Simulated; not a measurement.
# GdCo2B2 (I4/mmm): the equilibrium volume, part 2 of 3

At what volume is GdCo2B2 (I4/mmm) free of pressure? This structure was made by substitution into a known type, so it needn't be the compound's stable form.

DFT PBEsol, scalar-relativistic, plane waves, PAW. The steps go on from the part before.

## (3) Full relaxation (PBEsol, 8×8×8 mesh)

input.yaml reads:

```yaml
crystal:
  lattice:
    - [-1.80404525, 1.80404525, 4.72445514]
    - [1.80404525, -1.80404525, 4.72445514]
    - [1.80404525, 1.80404525, -4.72445514]
  atoms:
    - { symbol: Gd, position: [0.0, 0.0, 0.0], spin: 7.62 }
    - { symbol: Co, position: [0.75, 0.25, 0.5] }
    - { symbol: Co, position: [0.25, 0.75, 0.5] }
    - { symbol: B, position: [0.374, 0.374, 0.0] }
    - { symbol: B, position: [0.626, 0.626, 0.0] }
basis:
  ecutwfc: 420
kpoints:
  mp_grid: { grid: [8, 8, 8] }
hamiltonian:
  xc: pbesol
scf:
  occupations: { method: gaussian, width: 0.1 }
output:
  forces: true
  stress: true
  eigenvalues: true
  populations: true
  hubbard: { sites: [{ species: Gd, l: f }] }
magnetization:
  spin_polarized: true
relax:
  adjacent_minimum: "off"
  f_tol: 0.05
  max_steps: 80
  cell: { stress_tol: 0.5 }
```

On the command line:

```bash
$ dft run input.yaml --threads 8 --pin off --max-ram 14336MiB --backend cpu --events-out ev --progress --plain --runs-dir out
```

Standard output:

```text
Warning: RAYON_NUM_THREADS=8 ignored (pool sized by the plan → 8); use --threads N
basis.fft_grid_basis auto: the FFT boxes are laid along the combinations [[1, 0, 1], [0, 1, 1], [0, 0, 1]] of the cell's own vectors, 3.608, 3.608 and 5.369 Å long. The dense box has 25×25×36 points. Along the cell's own vectors, as sized, it would have 36×36×36, 2.07 times as many. Of the 16 symmetry operations that the crystal satisfies within crystal.symmetry.tolerance (time reversal apart; of a slab, those that keep its plane) the dense box along the cell's own vectors carries 16, and the one as laid loses 12 of those. basis.fft_grid_basis: typed keeps the cell's own vectors: state it where this run's energies or levels are differenced outside the engine with another run's, or held beside a run that keeps those vectors.
Gd: projections on atomic orbitals take those of the free atom [Kr 4d10] 4f7 5s2 5p6 5d1 6s2, of charge +0.00 (hamiltonian.pseudopotentials.projection_atoms); the dataset's partial waves leave at most 2.5e-4 of an orbital's norm unspanned inside its sphere
Engine: dft, aarch64-unknown-linux-gnu
Pseudopotentials: kind: paw
Pseudopotential: Gd, paw, valence charge 18, recommended cutoff 420 eV (normal), Gd.paw
Pseudopotential: Co, paw, valence charge 17, recommended cutoff 420 eV (normal), Co.paw
Pseudopotential: B, paw, valence charge 3, recommended cutoff 420 eV (normal), B.paw
Functional definition: PBEsol
  exchange = pbesol_x
  correlation = pbesol_c
Crystal: 5 atoms, lattice volume = 61.504 Å³
Basis set: ecut = 420 eV, 1187 PW (Γ), FFT grids on a1+a3, a2+a3, a3, exchange–correlation on 50×50×72 points (8 copies of the dense FFT grid, shifted against one another)
Bands: 40, of which v1, the nominal top of the filled ones, is band 29 counted from 1 (28 counted from 0)
Symmetry: 16 space group operations
Space group: I4/mmm (ITA 139), of the structure as read, at distance tolerance 3.9e-5 Å
Magnetic group: BNS 139.531 (UNI 1191), of the structure as read, at distance tolerance 3.9e-5 Å
k-points: 59 of 512
Non-local potential: Gd, projectors of the file, l = 0: 3, l = 1: 2, l = 2: 2, l = 3: 3
Non-local potential: Co, projectors of the file, l = 0: 3, l = 1: 2, l = 2: 3, l = 3: 1
Non-local potential: B, projectors of the file, l = 0: 2, l = 1: 2, l = 2: 1
PAW form: soft (Blöchl's): semilocal exchange-correlation on the pseudo side does not see the compensation charge
PAW frozen core: Gd, regenerated for the run's functional, and the local potential with it (the file was generated under x = pbe(κ = 0.804, μ = 0.2195149727645171), c = pbe(β = 0.06672455060314922))
PAW frozen core: Co, regenerated for the run's functional, and the local potential with it (the file was generated under x = pbe(κ = 0.804, μ = 0.2195149727645171), c = pbe(β = 0.06672455060314922))
PAW frozen core: B, regenerated for the run's functional, and the local potential with it (the file was generated under x = pbe(κ = 0.804, μ = 0.2195149727645171), c = pbe(β = 0.06672455060314922))
PAW one-centre angular grid: Gd, 590 points (default); XC on 64 Gauss nodes
PAW one-centre angular grid: Co, 590 points (default); XC on 64 Gauss nodes
PAW one-centre angular grid: B, 110 points (default); XC on 64 Gauss nodes
Initial density: superposition of atomic densities (chi_scale 0.1, normalization cell, long waves kept (reshape's long-wave potential 0.00 eV rms))
Starting moments: Σ|m| = 7.62 μB on 1 of 5 sites
Initial wavefunctions: pseudopotential atomic-orbital guess
Functional: x = pbesol(κ = 0.804, μ = 0.12345679012345678), c = pbesol(β = 0.046)
SCF iter   1: F=—  HF=-19727.733034 eV  |F-HF|=—  |Δ(HF+E_count)|=         —  Δρ=1.43e-1 (↑1.43e-1 ↓1.43e-1)  dr2=3.79e1  dr2_m=9.44e-2  M=6.915 μB ∫|m|=7.046 μB  β_m=0.30  ethr=3.10e-3  ⟨swp⟩=5.6  Hψ=17552  notcnv=0
Mixer restart at iter 1: flushing history
preconditioner: auto → Kerker (q_TF=auto, 2.702 Å⁻¹)  [metal: Δε(μ)=0.012 eV  Ē_g=8.495 eV  σ=0.100 eV  W_gap=0.07  n_scr=24 (ndim 8)  ℏωp=29.9 eV  f_vac=0.000  D(μ)=4.54/eV (n_scr^D=44)]
spin=Collinear: Kerker preconditioning applied to the charge; magnetization (m = ρ↑ − ρ↓) channel mixes plain (no charge-response kernel on spin).
SCF iter   2: F=—  HF=-19718.754583 eV  |F-HF|=—  |Δ(HF+E_count)|=    8.98e0  Δρ=2.57e-2 (↑1.91e-2 ↓2.57e-2)  dr2=1.11e0  dr2_m=7.60e-2  M=6.961 μB ∫|m|=7.046 μB  β_m=0.31  ethr=3.10e-3  ⟨swp⟩=3.1  Hψ=11696  notcnv=0  defer=301
SCF iter   3: F=—  HF=-19719.104263 eV  |F-HF|=—  |Δ(HF+E_count)|=   3.50e-1  Δρ=2.17e-2 (↑1.60e-2 ↓2.17e-2)  dr2=2.85e-1  dr2_m=5.95e-2  M=6.970 μB ∫|m|=7.050 μB  β_m=0.63  ethr=1.91e-3  ⟨swp⟩=2.1  Hψ=6744  notcnv=0  defer=304
SCF iter   4: F=—  HF=-19720.800997 eV  |F-HF|=—  |Δ(HF+E_count)|=         —  Δρ=3.34e-2 (↑3.09e-2 ↓3.34e-2)  dr2=1.85e0  dr2_m=2.11e-2  M=6.997 μB ∫|m|=7.071 μB  β_m=0.63  ethr=4.91e-4  ⟨swp⟩=2.4  Hψ=9303  notcnv=0  defer=304
Mixer restart at iter 4: flushing history
SCF iter   5: F=—  HF=-19721.829294 eV  |F-HF|=—  |Δ(HF+E_count)|=    1.03e0  Δρ=1.99e-2 (↑1.99e-2 ↓1.88e-2)  dr2=3.88e-1  dr2_m=1.14e-2  M=6.996 μB ∫|m|=7.102 μB  β_m=0.54  ethr=4.91e-4  ⟨swp⟩=3.1  Hψ=10936  notcnv=0  defer=305
SCF iter   6: F=—  HF=-19721.588903 eV  |F-HF|=—  |Δ(HF+E_count)|=   2.40e-1  Δρ=9.15e-3 (↑6.41e-3 ↓9.15e-3)  dr2=3.01e-1  dr2_m=5.41e-3  M=7.005 μB ∫|m|=7.110 μB  β_m=0.77  ethr=4.91e-4  ⟨swp⟩=2.1  Hψ=9754  notcnv=0  defer=345
SCF iter   7: F=—  HF=-19721.609580 eV  |F-HF|=—  |Δ(HF+E_count)|=   2.07e-2  Δρ=9.39e-3 (↑9.39e-3 ↓8.42e-3)  dr2=1.39e-1  dr2_m=7.98e-4  M=7.009 μB ∫|m|=7.156 μB  β_m=0.66  ethr=4.91e-4  ⟨swp⟩=2.5  Hψ=7858  notcnv=0  defer=346
SCF iter   8: F=—  HF=-19721.597656 eV  |F-HF|=—  |Δ(HF+E_count)|=   1.19e-2  Δρ=7.81e-3 (↑7.81e-3 ↓6.97e-3)  dr2=9.90e-2  dr2_m=5.60e-4  M=7.013 μB ∫|m|=7.165 μB  β_m=0.83  ethr=2.40e-4  ⟨swp⟩=2.2  Hψ=7492  notcnv=0  defer=350
SCF iter   9: F=—  HF=-19721.588002 eV  |F-HF|=—  |Δ(HF+E_count)|=   9.65e-3  Δρ=4.44e-3 (↑4.44e-3 ↓3.92e-3)  dr2=3.02e-2  dr2_m=6.56e-5  M=7.013 μB ∫|m|=7.170 μB  β_m=0.69  ethr=1.71e-4  ⟨swp⟩=1.5  Hψ=5306  notcnv=0  defer=351
SCF iter  10: F=—  HF=-19721.581547 eV  |F-HF|=—  |Δ(HF+E_count)|=   6.45e-3  Δρ=3.19e-4 (↑3.19e-4 ↓2.15e-4)  dr2=1.69e-4  dr2_m=8.69e-6  M=7.015 μB ∫|m|=7.169 μB  β_m=0.85  ethr=5.20e-5  ⟨swp⟩=2.0  Hψ=6689  notcnv=0  defer=350
SCF iter  11: F=—  HF=-19721.581532 eV  |F-HF|=—  |Δ(HF+E_count)|=   1.54e-5  Δρ=1.27e-4 (↑1.09e-4 ↓1.27e-4)  dr2=4.11e-5  dr2_m=2.36e-7  M=7.015 μB ∫|m|=7.169 μB  β_m=0.89  ethr=2.92e-7  ⟨swp⟩=2.0  Hψ=8116  notcnv=0  defer=351
SCF iter  12: F=—  HF=-19721.581540 eV  |F-HF|=—  |Δ(HF+E_count)|=   7.72e-6  Δρ=6.65e-5 (↑6.26e-5 ↓6.65e-5)  dr2=1.30e-5  dr2_m=1.19e-8  M=7.015 μB ∫|m|=7.169 μB  β_m=0.95  ethr=7.08e-8  ⟨swp⟩=1.5  Hψ=5090  notcnv=0  defer=351
SCF iter  13: F=—  HF=-19721.581540 eV  |F-HF|=—  |Δ(HF+E_count)|=   8.34e-7  Δρ=1.85e-5 (↑1.58e-5 ↓1.85e-5)  dr2=6.46e-7  dr2_m=3.70e-9  M=7.015 μB ∫|m|=7.169 μB  β_m=0.97  ethr=2.23e-8  ⟨swp⟩=2.1  Hψ=5764  notcnv=0  defer=351
SCF iter  14: F=—  HF=-19721.581540 eV  |F-HF|=—  |Δ(HF+E_count)|=   1.97e-8  Δρ=3.07e-6 (↑3.07e-6 ↓1.47e-6)  dr2=1.40e-8  dr2_m=1.00e-9  M=7.016 μB ∫|m|=7.169 μB  β_m=0.99  ethr=1.11e-9  ⟨swp⟩=2.2  Hψ=7363  notcnv=0  defer=351
SCF iter  15: F=-19721.581540 eV  HF=-19721.581540 eV  |F-HF|=2.55e-10  |Δ(HF+E_count)|=   2.90e-9  Δρ=7.05e-7 (↑7.05e-7 ↓5.67e-7)  dr2=4.24e-10  dr2_m=3.81e-11  M=7.016 μB ∫|m|=7.169 μB  ethr=2.41e-11  ⟨swp⟩=8.7  Hψ=19101  notcnv=0
SCF 1 converged in 15 iterations: F = -19721.581540 eV  dr2 = 4.24e-10
relax step   1: F+E_penalty+E_count = -19721.58154041 eV  Δ(F+E_penalty+E_count) = +0.000e0 eV  max|allowed force component| = 1.633e0 eV/Å  Δτ_max = 0.0000 Å  P = -17.481 GPa  Ω = 61.504 Å³  (15 SCF iters, dr2 threshold 1.00e-7 eV, accepted)
[... from here on, the SCF cycles and remarks between the steps are left out ...]
relax step   2: F+E_penalty+E_count = -19721.99820922 eV  Δ(F+E_penalty+E_count) = -4.167e-1 eV  max|allowed force component| = 1.125e0 eV/Å  Δτ_max = 0.0178 Å  P = -4.117 GPa  Ω = 56.514 Å³  energy of the carried Pulay correction = +4.786e-3 eV  (12 SCF iters, dr2 threshold 5.00e-7 eV, accepted)
relax step   3: F+E_penalty+E_count = -19722.12662418 eV  Δ(F+E_penalty+E_count) = -1.284e-1 eV  max|allowed force component| = 7.179e-1 eV/Å  Δτ_max = 0.0684 Å  P = +1.029 GPa  Ω = 55.625 Å³  energy of the carried Pulay correction = +5.681e-3 eV  (11 SCF iters, dr2 threshold 5.00e-7 eV, accepted)
relax step   4: F+E_penalty+E_count = -19722.25791198 eV  Δ(F+E_penalty+E_count) = -1.313e-1 eV  max|allowed force component| = 4.996e-1 eV/Å  Δτ_max = 0.1950 Å  P = +5.592 GPa  Ω = 56.863 Å³  energy of the carried Pulay correction = +4.438e-3 eV  (11 SCF iters, dr2 threshold 5.00e-7 eV, accepted)
relax step   5: F+E_penalty+E_count = -19722.29509619 eV  Δ(F+E_penalty+E_count) = -3.718e-2 eV  max|allowed force component| = 3.172e-2 eV/Å  Δτ_max = 0.0416 Å  P = +0.859 GPa  Ω = 57.654 Å³  energy of the carried Pulay correction = +3.656e-3 eV  (11 SCF iters, dr2 threshold 5.00e-7 eV, accepted)
relax step   6: F+E_penalty+E_count = -19722.30027609 eV  Δ(F+E_penalty+E_count) = -5.180e-3 eV  max|allowed force component| = 1.712e-2 eV/Å  Δτ_max = 0.0103 Å  P = +0.247 GPa  Ω = 58.062 Å³  energy of the carried Pulay correction = +3.258e-3 eV  (8 SCF iters, dr2 threshold 5.00e-7 eV, accepted)
relax step   7: F+E_penalty+E_count = -19722.30064974 eV  Δ(F+E_penalty+E_count) = -3.737e-4 eV  max|allowed force component| = 2.763e-3 eV/Å  Δτ_max = 0.0056 Å  P = +0.022 GPa  Ω = 58.243 Å³  energy of the carried Pulay correction = +3.082e-3 eV  (7 SCF iters, dr2 threshold 5.00e-7 eV, accepted)
relax step   8: F+E_penalty+E_count = -19722.29812160 eV  Δ(F+E_penalty+E_count) = +2.528e-3 eV  max|allowed force component| = 3.162e-3 eV/Å  Δτ_max = 0.0000 Å  P = -0.021 GPa  Ω = 58.243 Å³  stress off target by 3.04e-2 GPa  SCF on the basis re-selected at this cell (its energy is not comparable with the rows above)  (10 SCF iters)
basis re-selected at this cell: Δ(F+E_penalty+E_count) = +2.528e-3 eV, ΔP = -0.042 GPa vs the last step (what re-selecting the basis moved, of the pressure what is left beyond the Pulay correction that the steps carried, after the strain that the cell walked since its last selection, with what the two solves' SCF thresholds leave and, on support functions, any second-order correction that the steps lacked; it is no measure of the basis error at this ecutwfc). The dense FFT grid was sized anew with the basis: this SCF ran on 24×24×36 points, the steps before it on 25×25×36, so part of this shift can come from that change (see relax.cell in the input reference). This SCF's stress stands 3.04e-2 GPa from its target on what of the cell is left free (relax.cell.stress_tol is 5.00e-1 GPa) and its largest allowed force component is 3.16e-3 eV/Å (relax.f_tol is 5.00e-2 eV/Å): within both
SCF converged after 10 iterations
Magnetization: 6.9992 μB (32.4996 up, 25.5004 down)
Absolute magnetization: 7.1679 μB (∫|ρ↑−ρ↓|, with the PAW one-centre terms)
Spin contamination: 0.0643 ħ² per cell (⟨S²⟩ above its minimum at these occupations)
Per-site moments (μB) at R_I (Å): [(6.938454117869754, 1.185706187686941), (-0.02475117226822787, 0.8173517459435506), (-0.024751172268228056, 0.8173517459435506), (-0.011281328614618627, 0.8173517459435508), (-0.01128132861461891, 0.8173517459435506)]
Free energy (F): -19722.298122 eV
Harris-Foulkes:  -19722.298122 eV  (|F-HF|=4.77e-10)
Internal energy: -19722.290412 eV  (E = F + TS)
E sigma→0 (E₀):  -19722.294267 eV
Entropy (-TS):   -0.007710 eV (-1.542 meV/atom)
Fermi energy:    16.231965 eV
--- Per-component energies (eV) ---
  E_band       = -461.097409
  E_kinetic    = 1419.770614
  E_local      = -9018.608649  (includes V_loc(G=0)·N_el)
  E_nonlocal   = 1219.562524
  E_hartree    = 3873.195306
  E_xc         = -616.789060
  E_vxc        = -745.210082  (∫ρ·V_xc dr)
  E_paw        = -9460.637296  (= ΣΔE_a)
  E_vpaw       = -1083.004963  (= ΣTr[D̂ρ^β])
  E_aug_tail   = 0.000150  (compensation charges beyond the density's cutoff)
  E_ewald      = -7139.851431
  E_core_change = 1.067431  (= ΣΔE_core)
  E_smearing   = -0.007710  (= −TS)
  E_closure    = -0.000000  (closes the sum)
  Σ components = -19722.298122   (vs F -19722.298122, Δ=0.00e0)
--- Forces (eV/Å), atoms counted from 1 ---
  atom   1  Gd     0.00000000     0.00000000    -0.00000000
  atom   2  Co    -0.00000000     0.00000000    -0.00000000
  atom   3  Co     0.00000000     0.00000000     0.00000000
  atom   4  B      0.00000000    -0.00000000     0.00316169
  atom   5  B     -0.00000000    -0.00000000    -0.00316169
  max |Σ_I F_I| component: 2.08e-17 eV/Å
--- Stress (GPa, compression-positive) ---
       -0.030435      -0.000000       0.000000
       -0.000000      -0.030435       0.000000
        0.000000      -0.000000      -0.001275
  P = ⅓ Tr σ = -0.0207 GPa (-0.207 kbar)
--- Band table (eV; the first three rows and the last of 118) ---
  k-point 0 ↑: bands = ["-78.5224", "-78.4831", "-42.1014", "-42.1014", "-41.9347", "-41.9347", "-41.7903", "-41.7515", "-28.0900", "-5.5922", "-5.3812", "-5.3812", "5.7018", "9.4296", "10.9276", "12.1312", "12.1312", "12.2532", "12.3422", "12.3422", "12.3979", "12.4169", "12.7719", "12.9951", "12.9951", "13.7715", "14.1500", "14.1500", "15.2284", "15.7177", "15.7197", "15.7197", "15.7609", "15.8380", "16.5278", "21.0371", "21.0371", "21.2798", "22.1733", "23.1095"]
[... 3 lines left out ...]
--- Relaxed structure (7 steps of the walk, 7 accepted, 1 SCFs on fresh bases) ---
  F+E_penalty+E_count = -19722.29812160 eV   max|allowed force component| = 3.162e-3 eV/Å   (the final SCF, on the basis selected at the relaxed cell)
  cell:  # Å, volume = 58.2429 Å³
    - [-1.7586568368041742, 1.7586568368041742, 4.7078303547258376]
    - [1.7586568368041742, -1.7586568368041742, 4.7078303547258376]
    - [1.7586568368041742, 1.7586568368041742, -4.7078303547258376]
  atoms:
    - { symbol: Gd, position: [-6.60923252360113e-19, -6.60923252360112e-19, 1.2291974245266942e-33] }
    - { symbol: Co, position: [0.75, 0.25, 0.49999999999999994] }
    - { symbol: Co, position: [0.25, 0.75, 0.49999999999999994] }
    - { symbol: B, position: [0.3469507556677859, 0.3469507556677859, 1.0489075341615737e-33] }
    - { symbol: B, position: [0.6530492443322143, 0.6530492443322143, 7.909350457963406e-34] }
--- Löwdin populations: 5 sites ---
  site symbol       q [e]    m [muB]
     0     Gd     17.6583     7.0843
     1     Co     16.3539    -0.0251
     2     Co     16.3539    -0.0251
     3      B      3.6947    -0.0168
     4      B      3.6947    -0.0168
  spilling = 0.004218 (of n_electrons = 58.000000)
--- Occupation matrices: 1 shell (Löwdin-built; ε = 2.00e-2, provisional) ---
  Gd0 f_4F: site group D4h (4/mmm)
  Gd0 f_4F up     Tr n = 6.9869  λ = 0.998 0.998 0.998 0.998 0.999 0.999 0.999  [7× z3 0.14 Eu(0.57)]
  Gd0 f_4F dn     Tr n = 0.1266  λ = 0.012 0.012 0.014 0.017 0.022 0.025 0.025  [7× z3 0.14 Eu(0.57)]
  Tr n, λ and their labels are of the run-group-symmetrised matrices; stabiliser: 16 of 32 elements of G0×{1,Θ} (closed), max defect 4.0e-15 at τ = 4.2e-3
```

It took 29 s on 8 threads of Arm Neoverse V1, shared host; peak memory 0.65 GiB.

How the relaxation went:

```
step  energy from step 1 (meV/atom)  largest force component (eV/Å)  pressure (GPa)  volume (Å³/atom)
   1                            0.0                           1.633          -17.48            12.301
   2                          -83.3                           1.125           -4.12            11.303
   3                         -109.0                           0.718            1.03            11.125
   4                         -135.3                           0.500            5.59            11.373
   5                         -142.7                           0.032            0.86            11.531
   6                         -143.7                           0.017            0.25            11.612
   7                         -143.8                           0.003            0.02            11.649
   8                         -143.3                           0.003           -0.02            11.649
```

Step 1 is the start. Step 8 repeats the geometry before it on a plane-wave basis chosen anew for the final cell, which shifts the energy by +0.5 meV/atom. The run keeps the 16 symmetry operations that it found, so it can't reach a distortion that breaks them.

Result: volume 11.649 Å³/atom, pressure -0.02 GPa, metallic, spin moments in the atoms' spheres Gd 6.94 μB.

[end of part 2 of 3]
